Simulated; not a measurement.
# Mo3Ru: from a guess to a relaxed structure, part 2 of 3

Aim: relax a trial structure of Mo3Ru and see where it ends.

DFT PBE, scalar-relativistic, plane waves, PAW.

### 3 Rough relaxation on the coarse mesh

The input, input.yaml:

```yaml
crystal:
  lattice:
    - [2.75470179, 0.0, 0.0]
    - [-1.37735089, 2.38564173, 0.0]
    - [0.0, 0.0, 10.24707797]
  atoms:
    - { symbol: Mo, position: [0.33333333, 0.66666667, 0.75] }
    - { symbol: Mo, position: [0.33333333, 0.66666667, 0.25] }
    - { symbol: Mo, position: [0.66666667, 0.33333333, 0.5] }
    - { symbol: Ru, position: [0.66666667, 0.33333333, 0.0] }
basis:
  ecutwfc: 420
kpoints:
  mp_grid: { grid: [6, 6, 2] }
hamiltonian:
  xc: pbe
scf:
  occupations: { method: gaussian, width: 0.1 }
  lower_state_search: "off"
output:
  forces: true
  stress: true
  eigenvalues: true
relax:
  adjacent_minimum: "off"
  f_tol: 0.04
  max_steps: 70
  cell: { stress_tol: 0.4 }
```

Command:

```
$ dft run input.yaml --threads 1 --pin off --max-ram 2560MiB --backend cpu --events-out ev --progress --plain --runs-dir out
```

Log:

```text
Warning: RAYON_NUM_THREADS=1 ignored (pool sized by the plan → 1); use --threads N
Engine: dft, x86_64-unknown-linux-gnu
Pseudopotentials: kind: paw
Pseudopotential: Mo, paw, valence charge 14, recommended cutoff 420 eV (normal), Mo.paw
Pseudopotential: Ru, paw, valence charge 16, recommended cutoff 420 eV (normal), Ru.paw
Functional definition: PBE
  parameter kappa = 0.804
  parameter beta = 0.06672455060314922
  exchange = pbe_x(kappa = kappa, mu = beta*pi^2/3)
  correlation = pbe_c(beta = beta)
Crystal: 4 atoms, lattice volume = 67.341 Å³
Basis set: ecut = 420 eV, 1313 PW (Γ), exchange–correlation on 40×40×144 points (8 copies of the dense FFT grid, shifted against one another)
Bands: 35, of which v1, the nominal top of the filled ones, is band 29 counted from 1 (28 counted from 0)
Symmetry: 12 space group operations
Space group: P-6m2 (ITA 187), of the structure as read, at distance tolerance 4.1e-5 Å
k-points: 14 of 72 (time reversal used)
Non-local potential: Mo, projectors of the file, l = 0: 3, l = 1: 2, l = 2: 2, l = 3: 1
Non-local potential: Ru, projectors of the file, l = 0: 3, l = 1: 2, l = 2: 2, l = 3: 1
PAW form: soft (Blöchl's): semilocal exchange-correlation on the pseudo side does not see the compensation charge
PAW one-centre angular grid: Mo, 590 points (default); XC on 64 Gauss nodes
PAW one-centre angular grid: Ru, 590 points (default); XC on 64 Gauss nodes
Initial density: superposition of atomic densities (neutral atoms: chi_scale 0, normalization atom), corrected by the library's trained network
Initial wavefunctions: pseudopotential atomic-orbital guess
Functional: x = pbe(κ = 0.804, μ = 0.2195149727645171), c = pbe(β = 0.06672455060314922)
SCF iter   1: F=—  HF=-20744.982830 eV  |F-HF|=—  |Δ(HF+E_count)|=         —  Δρ=1.89e-2  dr2=1.04e0  ethr=1.77e-3  ⟨swp⟩=5.0  Hψ=1589  notcnv=0
preconditioner: auto → Kerker (q_TF=auto, 2.661 Å⁻¹)  [metal: Δε(μ)=0.050 eV  Ē_g=3.740 eV  σ=0.100 eV  W_gap=0.28  n_scr=14 (ndim 8)  ℏωp=23.1 eV  f_vac=0.000  D(μ)=5.80/eV (n_scr^D=66)]
SCF iter   2: F=—  HF=-20744.952466 eV  |F-HF|=—  |Δ(HF+E_count)|=   3.04e-2  Δρ=7.70e-3  dr2=2.67e-1  ethr=1.77e-3  ⟨swp⟩=1.0  Hψ=602  notcnv=0
SCF iter   3: F=—  HF=-20744.943115 eV  |F-HF|=—  |Δ(HF+E_count)|=   9.35e-3  Δρ=1.89e-3  dr2=1.25e-2  ethr=4.60e-4  ⟨swp⟩=1.0  Hψ=481  notcnv=0
SCF iter   4: F=—  HF=-20744.942126 eV  |F-HF|=—  |Δ(HF+E_count)|=   9.89e-4  Δρ=4.90e-4  dr2=9.92e-4  ethr=2.16e-5  ⟨swp⟩=1.3  Hψ=485  notcnv=0
SCF iter   5: F=—  HF=-20744.942102 eV  |F-HF|=—  |Δ(HF+E_count)|=   2.42e-5  Δρ=1.92e-4  dr2=5.67e-5  ethr=1.71e-6  ⟨swp⟩=1.1  Hψ=483  notcnv=0
SCF iter   6: F=—  HF=-20744.942133 eV  |F-HF|=—  |Δ(HF+E_count)|=   3.08e-5  Δρ=2.42e-5  dr2=5.60e-7  ethr=9.78e-8  ⟨swp⟩=1.5  Hψ=537  notcnv=0
SCF iter   7: F=-20744.942133 eV  HF=-20744.942133 eV  |F-HF|=7.31e-9  |Δ(HF+E_count)|=   4.39e-8  Δρ=5.53e-6  dr2=2.07e-8  ethr=1.72e-10  ⟨swp⟩=6.0  Hψ=1963  notcnv=0
SCF 1 converged in 7 iterations: F = -20744.942133 eV  dr2 = 2.07e-8
relax step   1: F+E_penalty+E_count = -20744.94213303 eV  Δ(F+E_penalty+E_count) = +0.000e0 eV  max|allowed force component| = 1.087e0 eV/Å  Δτ_max = 0.0000 Å  P = -15.331 GPa  Ω = 67.341 Å³  (7 SCF iters, dr2 threshold 1.00e-7 eV, accepted)
Crystal: 4 atoms, lattice volume = 62.566 Å³
Basis set: ecut = 420 eV, 1239 PW (Γ), exchange–correlation on 40×40×144 points (8 copies of the dense FFT grid, shifted against one another)
Initial density: handed on by an earlier stage of this run
Initial wavefunctions: those handed on with the density
iter 1 solved again at ethr=1.44e-4 eV; its pass at ethr=3.10e-3 eV (dr2=8.34e-2 eV) is discarded
SCF iter   1: F=—  HF=-20745.558689 eV  |F-HF|=—  |Δ(HF+E_count)|=         —  Δρ=1.14e-2  dr2=8.40e-2  ethr=1.44e-4  ⟨swp⟩=1.1  Hψ=2741  notcnv=0
preconditioner: auto → Kerker (q_TF=auto, 2.694 Å⁻¹)  [metal: Δε(μ)=0.028 eV  Ē_g=4.106 eV  σ=0.100 eV  W_gap=0.15  n_scr=14 (ndim 8)  ℏωp=23.9 eV  f_vac=0.000  D(μ)=7.34/eV (n_scr^D=80)]
SCF iter   2: F=—  HF=-20745.552198 eV  |F-HF|=—  |Δ(HF+E_count)|=   6.49e-3  Δρ=6.20e-3  dr2=2.10e-2  ethr=1.44e-4  ⟨swp⟩=1.0  Hψ=490  notcnv=0
SCF iter   3: F=—  HF=-20745.550055 eV  |F-HF|=—  |Δ(HF+E_count)|=   2.14e-3  Δρ=1.02e-3  dr2=6.89e-4  ethr=3.62e-5  ⟨swp⟩=1.5  Hψ=507  notcnv=0
SCF iter   4: F=—  HF=-20745.550006 eV  |F-HF|=—  |Δ(HF+E_count)|=   4.93e-5  Δρ=1.46e-4  dr2=2.40e-5  ethr=1.19e-6  ⟨swp⟩=1.9  Hψ=606  notcnv=0
SCF iter   5: F=—  HF=-20745.550018 eV  |F-HF|=—  |Δ(HF+E_count)|=   1.18e-5  Δρ=2.99e-5  dr2=1.65e-6  ethr=4.15e-8  ⟨swp⟩=2.1  Hψ=705  notcnv=0
SCF iter   6: F=-20745.550017 eV  HF=-20745.550018 eV  |F-HF|=2.84e-8  |Δ(HF+E_count)|=   4.19e-8  Δρ=5.34e-6  dr2=3.97e-8  ethr=6.90e-10  ⟨swp⟩=5.9  Hψ=1975  notcnv=0
SCF 2 converged in 6 iterations: F = -20745.550017 eV  dr2 = 3.97e-8
relax step   2: F+E_penalty+E_count = -20745.55001748 eV  Δ(F+E_penalty+E_count) = -6.079e-1 eV  max|allowed force component| = 6.571e-1 eV/Å  Δτ_max = 0.0767 Å  P = -2.252 GPa  Ω = 62.566 Å³  energy of the carried Pulay correction = +1.309e-3 eV  (6 SCF iters, dr2 threshold 4.00e-7 eV, accepted)
Crystal: 4 atoms, lattice volume = 60.600 Å³
Basis set: ecut = 420 eV, 1189 PW (Γ), exchange–correlation on 40×40×144 points (8 copies of the dense FFT grid, shifted against one another)
iter 1 solved again at ethr=2.26e-3 eV; its pass at ethr=3.10e-3 eV (dr2=1.31e0 eV) is discarded
SCF iter   1: F=—  HF=-20745.679301 eV  |F-HF|=—  |Δ(HF+E_count)|=         —  Δρ=2.02e-2  dr2=1.31e0  ethr=2.26e-3  ⟨swp⟩=1.0  Hψ=2734  notcnv=0
preconditioner: auto → Kerker (q_TF=auto, 2.708 Å⁻¹)  [metal: Δε(μ)=0.022 eV  Ē_g=4.327 eV  σ=0.100 eV  W_gap=0.12  n_scr=14 (ndim 8)  ℏωp=24.3 eV  f_vac=0.000  D(μ)=7.69/eV (n_scr^D=110)]
SCF iter   2: F=—  HF=-20745.651488 eV  |F-HF|=—  |Δ(HF+E_count)|=   2.78e-2  Δρ=9.80e-3  dr2=3.51e-1  ethr=2.26e-3  ⟨swp⟩=1.0  Hψ=490  notcnv=0
SCF iter   3: F=—  HF=-20745.639615 eV  |F-HF|=—  |Δ(HF+E_count)|=   1.19e-2  Δρ=2.13e-3  dr2=1.99e-2  ethr=6.05e-4  ⟨swp⟩=1.1  Hψ=492  notcnv=0
SCF iter   4: F=—  HF=-20745.638825 eV  |F-HF|=—  |Δ(HF+E_count)|=   7.89e-4  Δρ=4.16e-4  dr2=4.16e-4  ethr=3.44e-5  ⟨swp⟩=1.2  Hψ=509  notcnv=0
SCF iter   5: F=—  HF=-20745.638808 eV  |F-HF|=—  |Δ(HF+E_count)|=   1.76e-5  Δρ=8.90e-5  dr2=9.06e-6  ethr=7.17e-7  ⟨swp⟩=1.6  Hψ=510  notcnv=0
SCF iter   6: F=—  HF=-20745.638815 eV  |F-HF|=—  |Δ(HF+E_count)|=   7.04e-6  Δρ=1.86e-5  dr2=3.19e-7  ethr=6.90e-10  ⟨swp⟩=5.2  Hψ=2162  notcnv=0
SCF iter   7: F=-20745.638815 eV  HF=-20745.638815 eV  |F-HF|=1.08e-8  |Δ(HF+E_count)|=   3.06e-8  Δρ=4.61e-6  dr2=1.60e-8  ethr=5.49e-10  ⟨swp⟩=2.4  Hψ=1618  notcnv=0
the search or the solves at the SCF's close seem to have found levels that the self-consistency loop had missed (the run counts 2). By its estimate they hold under 1e-12 electrons; where the run keeps them, the occupations were computed again with them
SCF 3 converged in 7 iterations: F = -20745.638815 eV  dr2 = 1.60e-8
relax step   3: F+E_penalty+E_count = -20745.63881474 eV  Δ(F+E_penalty+E_count) = -8.880e-2 eV  max|allowed force component| = 6.691e-1 eV/Å  Δτ_max = 0.0963 Å  P = +5.893 GPa  Ω = 60.600 Å³  energy of the carried Pulay correction = +1.876e-3 eV  (7 SCF iters, dr2 threshold 4.00e-7 eV, accepted)
Crystal: 4 atoms, lattice volume = 61.557 Å³
Basis set: ecut = 420 eV, 1195 PW (Γ), exchange–correlation on 40×40×144 points (8 copies of the dense FFT grid, shifted against one another)
iter 1 solved again at ethr=7.47e-4 eV; its pass at ethr=3.10e-3 eV (dr2=4.33e-1 eV) is discarded
SCF iter   1: F=—  HF=-20745.707713 eV  |F-HF|=—  |Δ(HF+E_count)|=         —  Δρ=1.05e-2  dr2=4.27e-1  ethr=7.47e-4  ⟨swp⟩=1.0  Hψ=2286  notcnv=0
preconditioner: auto → Kerker (q_TF=auto, 2.701 Å⁻¹)  [metal: Δε(μ)=0.059 eV  Ē_g=4.177 eV  σ=0.100 eV  W_gap=0.32  n_scr=12 (ndim 8)  ℏωp=24.1 eV  f_vac=0.000  D(μ)=6.60/eV (n_scr^D=78)]
SCF iter   2: F=—  HF=-20745.697263 eV  |F-HF|=—  |Δ(HF+E_count)|=   1.04e-2  Δρ=5.43e-3  dr2=1.23e-1  ethr=7.37e-4  ⟨swp⟩=1.0  Hψ=490  notcnv=0
SCF iter   3: F=—  HF=-20745.692768 eV  |F-HF|=—  |Δ(HF+E_count)|=   4.49e-3  Δρ=8.38e-4  dr2=2.35e-3  ethr=2.12e-4  ⟨swp⟩=1.0  Hψ=490  notcnv=0
SCF iter   4: F=—  HF=-20745.692658 eV  |F-HF|=—  |Δ(HF+E_count)|=   1.10e-4  Δρ=1.89e-4  dr2=1.88e-5  ethr=4.06e-6  ⟨swp⟩=2.0  Hψ=640  notcnv=0
SCF iter   5: F=—  HF=-20745.692663 eV  |F-HF|=—  |Δ(HF+E_count)|=   5.24e-6  Δρ=5.41e-5  dr2=4.07e-6  ethr=3.25e-8  ⟨swp⟩=2.1  Hψ=745  notcnv=0
SCF iter   6: F=-20745.692663 eV  HF=-20745.692663 eV  |F-HF|=5.24e-8  |Δ(HF+E_count)|=   1.97e-7  Δρ=1.08e-5  dr2=9.55e-8  ethr=6.90e-10  ⟨swp⟩=5.1  Hψ=2038  notcnv=0
the search or the solves at the SCF's close seem to have found levels that the self-consistency loop had missed (the run counts 2). By its estimate they hold under 1e-12 electrons; where the run keeps them, the occupations were computed again with them
SCF 4 converged in 6 iterations: F = -20745.692663 eV  dr2 = 9.55e-8
relax step   4: F+E_penalty+E_count = -20745.69266297 eV  Δ(F+E_penalty+E_count) = -5.385e-2 eV  max|allowed force component| = 9.633e-2 eV/Å  Δτ_max = 0.0578 Å  P = +0.561 GPa  Ω = 61.557 Å³  energy of the carried Pulay correction = +1.598e-3 eV  (6 SCF iters, dr2 threshold 4.00e-7 eV, accepted)
Crystal: 4 atoms, lattice volume = 61.716 Å³
iter 1 solved again at ethr=2.63e-5 eV; its pass at ethr=3.10e-3 eV (dr2=1.52e-2 eV) is discarded
SCF iter   1: F=—  HF=-20745.695640 eV  |F-HF|=—  |Δ(HF+E_count)|=         —  Δρ=2.21e-3  dr2=1.51e-2  ethr=2.63e-5  ⟨swp⟩=2.9  Hψ=2238  notcnv=0
preconditioner: auto → Kerker (q_TF=auto, 2.700 Å⁻¹)  [metal: Δε(μ)=0.062 eV  Ē_g=4.176 eV  σ=0.100 eV  W_gap=0.32  n_scr=12 (ndim 8)  ℏωp=24.1 eV  f_vac=0.000  D(μ)=5.74/eV (n_scr^D=66)]
SCF iter   2: F=—  HF=-20745.695231 eV  |F-HF|=—  |Δ(HF+E_count)|=   4.09e-4  Δρ=9.92e-4  dr2=3.67e-3  ethr=2.60e-5  ⟨swp⟩=1.0  Hψ=490  notcnv=0
SCF iter   3: F=—  HF=-20745.695096 eV  |F-HF|=—  |Δ(HF+E_count)|=   1.35e-4  Δρ=1.57e-4  dr2=8.08e-5  ethr=6.32e-6  ⟨swp⟩=1.0  Hψ=490  notcnv=0
SCF iter   4: F=—  HF=-20745.695097 eV  |F-HF|=—  |Δ(HF+E_count)|=   1.83e-6  Δρ=3.16e-5  dr2=1.86e-6  ethr=1.39e-7  ⟨swp⟩=2.0  Hψ=640  notcnv=0
iter 5 did not close the SCF: its close was put off for the readings that it lacked (scf_convergence_deferred on its scf_iter line)
SCF iter   5: F=-20745.695097 eV  HF=-20745.695097 eV  |F-HF|=4.86e-8  |Δ(HF+E_count)|=   1.10e-7  Δρ=1.04e-5  dr2=7.01e-8  ethr=3.21e-9  ⟨swp⟩=1.4  Hψ=502  notcnv=0
SCF iter   6: F=-20745.695097 eV  HF=-20745.695097 eV  |F-HF|=6.12e-9  |Δ(HF+E_count)|=   1.03e-8  Δρ=2.11e-6  dr2=7.02e-9  ethr=1.21e-10  ⟨swp⟩=2.7  Hψ=1681  notcnv=0
SCF 5 converged in 6 iterations: F = -20745.695097 eV  dr2 = 7.02e-9
relax step   5: F+E_penalty+E_count = -20745.69509736 eV  Δ(F+E_penalty+E_count) = -2.434e-3 eV  max|allowed force component| = 2.794e-2 eV/Å  Δτ_max = 0.0065 Å  P = -0.085 GPa  Ω = 61.716 Å³  energy of the carried Pulay correction = +1.552e-3 eV  (6 SCF iters, dr2 threshold 4.00e-7 eV, accepted)
Basis set: ecut = 420 eV, 1195 PW (Γ), exchange–correlation on 40×40×128 points (8 copies of the dense FFT grid, shifted against one another)
Initial wavefunctions: pseudopotential atomic-orbital guess (no wavefunctions were taken with the density)
iter 1 solved again at ethr=6.27e-8 eV; its pass at ethr=3.10e-3 eV (dr2=3.64e-5 eV) is discarded
SCF iter   1: F=—  HF=-20745.693466 eV  |F-HF|=—  |Δ(HF+E_count)|=         —  Δρ=2.74e-4  dr2=5.69e-6  ethr=6.27e-8  ⟨swp⟩=3.0  Hψ=3036  notcnv=0
preconditioner: auto → Kerker (q_TF=auto, 2.700 Å⁻¹)  [metal: Δε(μ)=0.067 eV  Ē_g=4.174 eV  σ=0.100 eV  W_gap=0.36  n_scr=12 (ndim 8)  ℏωp=24.1 eV  f_vac=0.000  D(μ)=5.94/eV (n_scr^D=66)]
SCF iter   2: F=—  HF=-20745.693509 eV  |F-HF|=—  |Δ(HF+E_count)|=   4.28e-5  Δρ=1.41e-4  dr2=1.48e-6  ethr=9.81e-9  ⟨swp⟩=1.0  Hψ=490  notcnv=0
SCF iter   3: F=—  HF=-20745.693517 eV  |F-HF|=—  |Δ(HF+E_count)|=   8.58e-6  Δρ=1.29e-5  dr2=3.92e-8  ethr=2.55e-9  ⟨swp⟩=2.1  Hψ=883  notcnv=0
iter 4 did not close the SCF: its close was put off for the readings that it lacked (scf_convergence_deferred on its scf_iter line)
SCF iter   4: F=-20745.693517 eV  HF=-20745.693517 eV  |F-HF|=1.46e-11  |Δ(HF+E_count)|=   2.89e-8  Δρ=1.30e-6  dr2=4.70e-10  ethr=6.77e-11  ⟨swp⟩=2.1  Hψ=847  notcnv=0
iter 5 did not close the SCF: its close was put off for the readings that it lacked (scf_convergence_deferred on its scf_iter line)
SCF iter   5: F=-20745.693517 eV  HF=-20745.693517 eV  |F-HF|=4.37e-11  |Δ(HF+E_count)|=  1.16e-10  Δρ=2.49e-7  dr2=6.46e-11  ethr=1.00e-12  ⟨swp⟩=2.5  Hψ=812  notcnv=0
SCF iter   6: F=-20745.693517 eV  HF=-20745.693517 eV  |F-HF|=0.00e0  |Δ(HF+E_count)|=    0.00e0  Δρ=3.63e-8  dr2=8.58e-13  ethr=1.00e-12  ⟨swp⟩=1.4  Hψ=1087  notcnv=0
SCF 6 converged in 6 iterations: F = -20745.693517 eV  dr2 = 8.58e-13
relax step   6: F+E_penalty+E_count = -20745.69351749 eV  Δ(F+E_penalty+E_count) = +1.580e-3 eV  max|allowed force component| = 2.742e-2 eV/Å  Δτ_max = 0.0000 Å  P = -0.080 GPa  Ω = 61.716 Å³  stress off target by 3.26e-1 GPa  SCF on the basis re-selected at this cell (its energy is not comparable with the rows above)  (6 SCF iters)
basis re-selected at this cell: Δ(F+E_penalty+E_count) = +1.580e-3 eV, ΔP = +0.005 GPa vs the last step (what re-selecting the basis moved, of the pressure what is left beyond the Pulay correction that the steps carried, after the strain that the cell walked since its last selection, with what the two solves' SCF thresholds leave and, on support functions, any second-order correction that the steps lacked; it is no measure of the basis error at this ecutwfc). The dense FFT grid was sized anew with the basis: this SCF ran on 20×20×64 points, the steps before it on 20×20×72, so part of this shift can come from that change (see relax.cell in the input reference). This SCF's stress stands 3.26e-1 GPa from its target on what of the cell is left free (relax.cell.stress_tol is 4.00e-1 GPa) and its largest allowed force component is 2.74e-2 eV/Å (relax.f_tol is 4.00e-2 eV/Å): within both
SCF converged after 6 iterations
Free energy (F): -20745.693517 eV
Harris-Foulkes:  -20745.693517 eV  (|F-HF|=0.00e0)
Internal energy: -20745.663797 eV  (E = F + TS)
E sigma→0 (E₀):  -20745.678657 eV
Entropy (-TS):   -0.029721 eV (-7.430 meV/atom)
Fermi energy:    20.906072 eV
--- Per-component energies (eV) ---
  E_band       = -247.662558
  E_kinetic    = 1837.499380
  E_local      = -3924.650154  (includes V_loc(G=0)·N_el)
  E_nonlocal   = 772.512199
  E_hartree    = 1323.355214
  E_xc         = -740.561323
  E_vxc        = -925.653026  (∫ρ·V_xc dr)
  E_paw        = -13064.875835  (= ΣΔE_a)
  E_vpaw       = -654.081330  (= ΣTr[D̂ρ^β])
  E_aug_tail   = -0.000053  (compensation charges beyond the density's cutoff)
  E_ewald      = -6948.943224
  E_smearing   = -0.029721  (= −TS)
  E_closure    = 0.000000  (closes the sum)
  Σ components = -20745.693517   (vs F -20745.693517, Δ=0.00e0)
--- Forces (eV/Å), atoms counted from 1 ---
  atom   1  Mo     0.00000000     0.00000000     0.02741838
  atom   2  Mo     0.00000000     0.00000000    -0.02741838
  atom   3  Mo     0.00000000     0.00000000    -0.00000000
  atom   4  Ru    -0.00000000    -0.00000000     0.00000000
  max |Σ_I F_I| component: 1.78e-17 eV/Å
--- Stress (GPa, compression-positive) ---
        0.042427       0.000000       0.000000
        0.000000       0.042427       0.000000
        0.000000       0.000000      -0.326222
  P = ⅓ Tr σ = -0.0805 GPa (-0.805 kbar)
--- Band table (eV; the first three rows and the last of 14) ---
  k-point 0: bands = ["-51.7022", "-40.0124", "-39.9827", "-39.8755", "-21.7243", "-21.3843", "-21.3843", "-14.3909", "-14.0724", "-13.6319", "-13.4329", "-13.4329", "-13.4193", "-13.4193", "-13.3093", "-13.3093", "13.7979", "15.4992", "15.6589", "15.9237", "18.8418", "18.8418", "18.8751", "19.2240", "19.3762", "19.5796", "19.5796", "20.1471", "20.1471", "20.5659", "20.5659", "21.1162", "21.1162", "22.0856", "22.9798"]
  k-point 1: bands = ["-51.7022", "-40.0137", "-39.9811", "-39.8759", "-21.7242", "-21.3844", "-21.3844", "-14.4119", "-14.0326", "-13.6509", "-13.4336", "-13.4336", "-13.4185", "-13.4185", "-13.3094", "-13.3094", "14.2417", "14.5815", "15.7081", "16.1547", "18.8376", "18.8376", "19.1101", "19.1137", "19.5628", "19.5628", "20.2363", "20.2363", "20.3355", "20.4142", "20.4142", "20.9934", "21.3295", "21.3295", "22.6248"]
  k-point 2: bands = ["-51.6827", "-39.9606", "-39.9359", "-39.8349", "-21.7012", "-21.5342", "-21.4198", "-14.3149", "-14.0460", "-13.7554", "-13.7389", "-13.5958", "-13.5948", "-13.5101", "-13.4901", "-13.3721", "14.7436", "16.2600", "16.4617", "16.6393", "18.1226", "18.2923", "18.5078", "19.3277", "19.4032", "19.5281", "19.7851", "19.8267", "19.8725", "20.5331", "20.9613", "21.0314", "21.1494", "21.4292", "22.8478"]
  k-point 13: bands = ["-51.6139", "-39.7692", "-39.7691", "-39.6966", "-21.7999", "-21.7915", "-21.6203", "-14.3309", "-14.3115", "-14.2519", "-14.2471", "-14.2445", "-14.0880", "-13.8434", "-13.7537", "-13.7163", "16.6584", "17.2686", "17.2977", "17.5138", "17.5420", "18.0273", "18.0511", "18.6789", "19.0910", "19.4421", "19.5017", "19.5028", "20.7508", "20.9745", "22.2857", "22.3317", "22.8638", "23.7117", "23.8325"]
--- Relaxed structure (5 steps of the walk, 5 accepted, 1 SCFs on fresh bases) ---
  F+E_penalty+E_count = -20745.69351749 eV   max|allowed force component| = 2.742e-2 eV/Å   (the final SCF, on the basis selected at the relaxed cell)
  cell:  # Å, volume = 61.7158 Å³
    - [2.774110076005453, -2.907089999793447e-9, 4.5501569038434725e-18]
    - [-1.3870550354851126, 2.402449800168647, -2.2750784477922925e-18]
    - [1.6925902011819832e-17, -9.054837908715957e-33, 9.260152221764356]
  atoms:
    - { symbol: Mo, position: [0.33333333333333326, 0.6666666666666666, 0.7618814775162631] }
    - { symbol: Mo, position: [0.33333333333333326, 0.6666666666666666, 0.23811852248373702] }
    - { symbol: Mo, position: [0.6666666666666665, 0.3333333333333334, 0.5] }
    - { symbol: Ru, position: [0.6666666666666665, 0.3333333333333334, 5.078687254226507e-19] }
```

Wall time 38 s (1 thread of AMD EPYC, shared host); peak memory 0.4 GiB.

Step by step:

| step | energy from step 1 (eV/cell) | largest force component (eV/Å) | pressure (GPa) | volume (Å³) |
| --- | --- | --- | --- | --- |
| 1 | 0.0000 | 1.0874 | -15.33 | 67.34 |
| 2 | -0.6079 | 0.6571 | -2.25 | 62.57 |
| 3 | -0.6967 | 0.6691 | 5.89 | 60.60 |
| 4 | -0.7505 | 0.0963 | 0.56 | 61.56 |
| 5 | -0.7530 | 0.0279 | -0.09 | 61.72 |
| 6 | -0.7514 | 0.0274 | -0.08 | 61.72 |

Step 1 is the start. Step 6 repeats the geometry before it on a plane-wave basis chosen anew for that cell, so its energy need not be comparable with the rows above.

|  | before | after | change |
| --- | --- | --- | --- |
| a (Å) | 2.755 | 2.774 | +0.7 % |
| b (Å) | 2.755 | 2.774 | +0.7 % |
| c (Å) | 10.247 | 9.260 | -9.6 % |
| volume (Å³/atom) | 16.84 | 15.43 | -8.4 % |
| shortest distance (Å) | 2.755 | 2.725 | -1.1 % |
| space group (0.01 Å) | P-6m2 | P-6m2 | same |

Forces and stress were held to the start's 12 operations: a distortion of lower symmetry was not tested.

### 4 Spin check on a coarse mesh

The input, input.yaml:

```yaml
crystal:
  lattice:
    - [2.774110076, 0.0, 0.0]
    - [-1.387055038, 2.4024497987, 0.0]
    - [0.0, 0.0, 9.2601522218]
  atoms:
    - { symbol: Mo, position: [0.3333333333, 0.6666666667, 0.7618814775], spin: 1.0 }
    - { symbol: Mo, position: [0.3333333333, 0.6666666667, 0.2381185225], spin: 1.0 }
    - { symbol: Mo, position: [0.6666666667, 0.3333333333, 0.5], spin: 1.0 }
    - { symbol: Ru, position: [0.6666666667, 0.3333333333, 0.0], spin: 1.0 }
basis:
  ecutwfc: 420
kpoints:
  mp_grid: { grid: [6, 6, 2] }
hamiltonian:
  xc: pbe
scf:
  occupations: { method: gaussian, width: 0.1 }
  lower_state_search: "off"
output:
  forces: true
  stress: true
  eigenvalues: true
  populations: true
magnetization:
  spin_polarized: true
```

Command:

```
$ dft run input.yaml --threads 1 --pin off --max-ram 2560MiB --backend cpu --events-out ev --progress --plain --runs-dir out
```

Log (excerpt; [...] marks lines left out):

```text
[...]
SCF converged after 17 iterations
Magnetization: 0.0000 μB (29.0000 up, 29.0000 down)
Absolute magnetization: 0.0000 μB (∫|ρ↑−ρ↓|, with the PAW one-centre terms)
Spin contamination: 0.0000 ħ² per cell (⟨S²⟩ above its minimum at these occupations)
[...]
        0.042446       0.000000      -0.000000
       -0.000000       0.042446       0.000000
       -0.000000       0.000000      -0.326219
  P = ⅓ Tr σ = -0.0804 GPa (-0.804 kbar)
--- Band table (eV; the first three rows and the last of 28) ---
[...]
--- Löwdin populations: 4 sites ---
  site symbol       q [e]    m [muB]
     0     Mo     13.9175     0.0000
     1     Mo     13.9175     0.0000
     2     Mo     13.9223     0.0000
     3     Ru     15.9565    -0.0000
  spilling = 0.004936 (of n_electrons = 58.000000)
```

It took 22 s on 1 thread of AMD EPYC, shared host; peak memory 0.39 GiB.

Per atom:

```
atom  Löwdin electrons
 Mo1             13.92
 Mo2             13.92
 Mo3             13.92
 Ru4             15.96
```

The Löwdin counts miss 0.29 of the 58 electrons, which the atomic orbitals do not span, so they are no charges.

The same cell is solved with trial moments on Mo and Ru. The largest site moment that stays is 0.00 μB and the cell's total 0.00 μB. The workflow keeps spin only above 0.25 μB on a site, so the next run goes without spin.

[end of part 2 of 3]
